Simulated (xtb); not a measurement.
# GFN1-xTB run of C3H11GeSi (SMILES [CH2]C[SiH2][CH2][GeH3])

What is the electronic atomisation energy of C3H11GeSi at GFN1-xTB? 

The results are computed with xtb 6.7.1.

6 further runs of the same task are left out: 6 set aside as unsound or not needed.

## 1. The molecule

C3H11GeSi has 16 atoms, charge 0, and is taken as a doublet. SMILES: `[CH2]C[SiH2][CH2][GeH3]`. The shape comes from GFN2-xTB, which is rough for such elements, and wasn't checked as a minimum. This is one conformer, not always the lowest.

Bond lengths: C1–C2 1.453 Å, C2–Si3 1.941 Å, Si3–C4 1.899 Å, C4–Ge5 1.964 Å, C1–H6 1.073 Å, C1–H7 1.074 Å, C2–H8 1.089 Å, C2–H9 1.091 Å, Si3–H10 1.471 Å, Si3–H11 1.468 Å, C4–H12 1.090 Å, C4–H13 1.089 Å, Ge5–H14 1.501 Å, Ge5–H15 1.497 Å, Ge5–H16 1.495 Å. Some angles: C1–C2–Si3 108.4°, C2–Si3–C4 108.5°, Si3–C4–Ge5 114.0°, C1–C2–H8 111.9°, C1–C2–H9 111.8°, Si3–C2–H8 107.9°, Si3–C2–H9 107.7°, C2–C1–H6 120.7°, C2–C1–H7 120.4°, C2–Si3–H10 110.0°.

## 2. Energy and gradient at GFN1-xTB

Input file coord:

```
$coord angs
    -0.9056900    -1.8385100    -0.7614100  C
     0.4694700    -1.6279700    -0.3416300  C
     1.0344400     0.1249700    -0.9543700  Si
    -0.1668500     1.4226700    -0.2613100  C
    -0.3849200     1.3488700     1.6895000  Ge
    -1.1276700    -2.2257900    -1.7366700  H
    -1.7190400    -1.4699900    -0.1644300  H
     1.1436200    -2.3659400    -0.7732900  H
     0.5684800    -1.6464600     0.7447100  H
     2.4019600     0.4035500    -0.4910100  H
     0.9895400     0.1394000    -2.4217800  H
     0.1888700     2.4161600    -0.5327700  H
    -1.1461500     1.3032000    -0.7233700  H
    -1.2633200     2.4630100     2.1805800  H
     0.9272600     1.4817200     2.3971500  H
    -1.0100100     0.0711300     2.1500800  H
$end
```

On the command line:

```bash
xtb coord -u 1 --gfn 1 --json --grad > coord.out
```

What it wrote:

```text
* xtb version 6.7.1
[...]
          :  # basis functions                  54          :
[...]
          :  # electrons                        31          :
[...]
          :  Hamiltonian                  GFN1-xTB          :
[...]
          :  net charge                          0          :
          :  unpaired electrons                  1          :
[...]
   *** convergence criteria satisfied after 13 iterations ***
[...]
         ::                     SUMMARY                     ::
         :::::::::::::::::::::::::::::::::::::::::::::::::::::
         :: total energy             -15.701707713505 Eh    ::
         :: gradient norm              0.026886784051 Eh/a0 ::
         :: HOMO-LUMO gap              2.548563410592 eV    ::
         ::.................................................::
         :: SCC energy               -15.887821935734 Eh    ::
         :: -> electrostatic           0.020809920596 Eh    ::
         :: repulsion energy           0.192759998436 Eh    ::
         :: dispersion energy         -0.006645776207 Eh    ::
         :: halogen bond corr.         0.000000000000 Eh    ::
         :: add. restraining           0.000000000000 Eh    ::
         :: total charge              -0.000000000000 e     ::
         :::::::::::::::::::::::::::::::::::::::::::::::::::::
[...]
        16        1.0000           -0.3291205              -8.9558 (HOMO)
        17                         -0.2354625              -6.4073 (LUMO)
[...]
     #   Z sym  total        # sym  WBO       # sym  WBO       # sym  WBO
 ---------------------------------------------------------------------------
     1   6 C    3.412 --     2 C    1.173     6 H    0.982     7 H    0.965
                             3 Si   0.203
     2   6 C    3.976 --     1 C    1.173     8 H    0.925     9 H    0.911
                             3 Si   0.906
     3  14 Si   4.298 --     4 C    1.037    11 H    0.923     2 C    0.906
                            10 H    0.903     1 C    0.203     5 Ge   0.113
     4   6 C    3.957 --     3 Si   1.037     5 Ge   0.975    12 H    0.898
                            13 H    0.898
     5  32 Ge   4.023 --     4 C    0.975    16 H    0.919    15 H    0.919
                            14 H    0.914     3 Si   0.113
     6   1 H    1.002 --     1 C    0.982
     7   1 H    1.002 --     1 C    0.965
     8   1 H    1.008 --     2 C    0.925
[...]
          | TOTAL ENERGY              -15.701707713505 Eh   |
          | GRADIENT NORM               0.026886784051 Eh/α |
          | HOMO-LUMO GAP               2.548563410592 eV   |
           -------------------------------------------------
[...]
```

Standard error:

```text
normal termination of xtb
```

It took 0.064 s on 1 thread of Intel Xeon Platinum 8259CL at 2.50GHz (Skylake/Cascade Lake), shared host.

## 3. The C atom: the energy at GFN1-xTB

Input file .CHRG:

```
0
```

Input file .UHF:

```
2
```

Input file mol.xyz:

```xyz
1
C
C      0.00000000     0.00000000     0.00000000
```

Run the same way, it converges to -1.73932 Eh (log not shown).

## 4. The Ge atom: the energy at GFN1-xTB

Input file coord:

```
$coord
      0.000000000000      0.000000000000      0.000000000000  ge
$end
```

Run the same way, it converges to -1.51545 Eh (log not shown).

## 5. The H atom: the energy at GFN1-xTB

Input file mol.xyz:

```xyz
1
start
H      0.000000     0.000000     0.000000
```

Run the same way, it converges to -0.40143 Eh (log not shown).

## 6. The Si atom: the energy at GFN1-xTB

Input file detailed.inp:

```
$chrg 0
$spin 2
$end
```

Input file start.xyz:

```xyz
1
start
Si     0.000000     0.000000     0.000000
```

Run the same way, it converges to -1.62345 Eh (log not shown).

## 7. Summary of results

Level: GFN1-xTB.

```
                             quantity          value
               molecule: total energy   -15.70171 Eh
              molecule: dipole moment         1.15 D
molecule: HOMO energy (partly filled)       -8.96 eV
                molecule: LUMO energy       -6.41 eV
          molecule: dispersion energy  -17.45 kJ/mol
   molecule: largest force on an atom     0.762 eV/Å
                 C atom: total energy    -1.73932 Eh
                C atom: dipole moment         0.00 D
  C atom: HOMO energy (partly filled)      -10.05 eV
                  C atom: LUMO energy      -10.05 eV
                Ge atom: total energy    -1.51545 Eh
               Ge atom: dipole moment         0.00 D
 Ge atom: HOMO energy (partly filled)       -8.04 eV
                 Ge atom: LUMO energy       -8.04 eV
                 H atom: total energy    -0.40143 Eh
                H atom: dipole moment         0.00 D
  H atom: HOMO energy (partly filled)      -10.92 eV
                Si atom: total energy    -1.62345 Eh
               Si atom: dipole moment         0.00 D
 Si atom: HOMO energy (partly filled)       -7.56 eV
                 Si atom: LUMO energy       -7.56 eV
        electronic atomisation energy      79.705 eV
```

What this shows: The method runs without spin polarisation, so open shells lack the exchange term that lowers high spin: such energies come out too high. The largest force (molecule) is 0.76 eV/Å: the shape isn't a stationary point for this species at this level. Taking the molecule apart into free atoms costs 79.71 eV (1838 kcal/mol), before zero-point energy and without spin-orbit coupling. Tight-binding and semi-empirical models aren't fitted to free atoms, so this value can be far from the true one.
